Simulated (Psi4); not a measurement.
# GeH2 (SMILES [GeH2]) at HF/3-21G

Aim: the energy change on altering one bond length of GeH2 at HF/3-21G, from 2 runs. 

The results are computed with Psi4 1.11.

## 1. The structure to begin with

GeH2 has 3 atoms, charge 0, and is taken as a singlet. As SMILES, `[GeH2]`. Geometry: relaxed at PBE0-D4/def2-TZVP.

Bond lengths: Ge1–H2 1.595 Å, Ge1–H3 1.594 Å. Angles: H2–Ge1–H3 90.6°.

## 2. Energy and gradient at HF/3-21G

Contents of input.dat:

```
memory 1600 mb

molecule system {
  0 1
  Ge
  H 1 1.59453
  H 1 1.594436 2 90.64041
  units angstrom
  symmetry c1
  no_reorient
  no_com
}

set {
  puream true
  e_convergence 1e-09
  d_convergence 1e-08
  scf_type pk
}

gradient('scf/3-21G')
print_variables()
```

Command:

```sh
$ psi4 -n 1 input.dat output.dat
```

output.dat:

```text
[...]
  Running in c1 symmetry.
[...]
  Nuclear repulsion =   21.473701843608630
[...]
  Multiplicity = 1
[...]
  Nalpha       = 17
  Nbeta        = 17
[...]
    Number of basis functions: 26
[...]
   @RHF iter   1: -2066.08036748930363   -4.19339e+00   2.67897e-02 DIIS/ADIIS
[...]
   @RHF iter   8: -2066.42976932956572   -1.13687e-11   9.48449e-09 DIIS
[...]
    Orbital Energies [Eh]
    ---------------------
    Doubly Occupied:
       1A   -402.670068     2A    -51.897675     3A    -45.908890
       4A    -45.907646     5A    -45.907220     6A     -7.131075
       7A     -5.087836     8A     -5.081304     9A     -5.078173
      10A     -1.536980    11A     -1.534866    12A     -1.531385
      13A     -1.524546    14A     -1.522623    15A     -0.671646
      16A     -0.434264    17A     -0.329050
[...]
  @RHF Final Energy: -2066.42976932956572
   => Energetics <=
    Nuclear Repulsion Energy =             21.4737018436086302
    One-Electron Energy =               -2928.2964465846089297
    Two-Electron Energy =                 840.3929754114348043
    Total Energy =                      -2066.4297693295657155
[...]
 Multipole Moments:
 ------------------------------------------------------------------------------------
     Multipole            Electronic (a.u.)      Nuclear  (a.u.)        Total (a.u.)
 ------------------------------------------------------------------------------------
 L = 1.  Multiply by 2.5417464519 to convert [e a0] to [Debye]
 Dipole X            :          1.5893269           -1.6533240           -0.0639971
 Dipole Y            :          1.5718874           -1.6350444           -0.0631570
 Dipole Z            :         -0.0000000            0.0000000           -0.0000000
 Magnitude           :                                                    0.0899135
[...]
  -Total Gradient:
     Atom            X                  Y                   Z
    ------   -----------------  -----------------  -----------------
       1        0.001985573192     0.001988200967    -0.000000000000
       2       -0.002380171952     0.000396670745    -0.000000000000
       3        0.000394598761    -0.002384871711     0.000000000000
[...]
```

Run time: 1.5 s. Hardware: 1 thread of Intel Xeon 6975P-C (Granite Rapids), shared host; peak memory 0.19 GiB.

## 3. The distorted shape, same level

Contents of job.inp:

```
memory 1.6 GB

molecule {
  0 1
  Ge    -0.623680     0.638169    -0.266460
  H      0.729420     0.976669     0.506240
  H     -0.212900    -1.148700    -0.245300
  symmetry c1
  no_reorient
  no_com
}

set basis 3-21G
set reference rhf
set puream true
set e_convergence 1e-09
set d_convergence 1e-08
set scf_type pk

gradient('scf')
print_variables()
```

Command:

```sh
$ psi4 -n 1 job.inp job.out
```

job.out:

```text
[...]
  Running in c1 symmetry.
[...]
  Nuclear repulsion =   20.071631196436300
[...]
  Multiplicity = 1
[...]
  Nalpha       = 17
  Nbeta        = 17
[...]
    Number of basis functions: 26
[...]
   @RHF iter   1: -2066.03944413658246   -4.28902e+00   2.71791e-02 DIIS/ADIIS
[...]
   @RHF iter   9: -2066.41934118204153   -3.63798e-12   4.46001e-09 DIIS
[...]
    Orbital Energies [Eh]
    ---------------------
    Doubly Occupied:
       1A   -402.681634     2A    -51.908407     3A    -45.919512
       4A    -45.918432     5A    -45.917997     6A     -7.141186
       7A     -5.097625     8A     -5.091075     9A     -5.088155
      10A     -1.546536    11A     -1.544614    12A     -1.541257
      13A     -1.534170    14A     -1.532910    15A     -0.654530
      16A     -0.415930    17A     -0.332895
[...]
  @RHF Final Energy: -2066.41934118204153
   => Energetics <=
    Nuclear Repulsion Energy =             20.0716311964363001
    One-Electron Energy =               -2925.2482103635011299
    Two-Electron Energy =                 838.7572379850234938
    Total Energy =                      -2066.4193411820415349
[...]
 Multipole Moments:
 ------------------------------------------------------------------------------------
     Multipole            Electronic (a.u.)      Nuclear  (a.u.)        Total (a.u.)
 ------------------------------------------------------------------------------------
 L = 1.  Multiply by 2.5417464519 to convert [e a0] to [Debye]
 Dipole X            :         36.7472001          -36.7386191            0.0085810
 Dipole Y            :        -38.0116517           38.2657767            0.2541251
 Dipole Z            :         15.6534197          -15.6200604            0.0333593
 Magnitude           :                                                    0.2564489
[...]
  -Total Gradient:
     Atom            X                  Y                   Z
    ------   -----------------  -----------------  -----------------
       1       -0.010267506982     0.039908703518    -0.001065865260
       2        0.000443941604    -0.001071248592     0.000119984170
       3        0.009823565287    -0.038837454875     0.000945881116
[...]
```

It took 1.4 s on 1 thread of Intel Xeon 6975P-C (Granite Rapids), shared host; peak memory 0.19 GiB.

## 4. Summary of results

Level: HF/3-21G.

| quantity | value |
| --- | --- |
| first shape: total energy | -2066.42977 Eh |
| first shape: dipole moment | 0.23 D |
| first shape: HOMO energy | -8.95 eV |
| first shape: LUMO energy | 0.13 eV |
| first shape: HOMO–LUMO gap | 9.08 eV |
| first shape: largest force on an atom | 0.144 eV/Å |
| distorted shape: total energy | -2066.41934 Eh |
| distorted shape: dipole moment | 0.65 D |
| distorted shape: HOMO energy | -9.06 eV |
| distorted shape: LUMO energy | 0.02 eV |
| distorted shape: HOMO–LUMO gap | 9.08 eV |
| distorted shape: largest force on an atom | 2.120 eV/Å |
| energy change with the Ge1–H3 bond stretched from 1.594 to 1.834 Å | 0.284 eV |

**Reading.** With the Ge1–H3 bond stretched from 1.594 to 1.834 Å the energy rises by 0.28 eV (6.5 kcal/mol). The first shape isn't relaxed at this level, so the change isn't measured from a minimum.
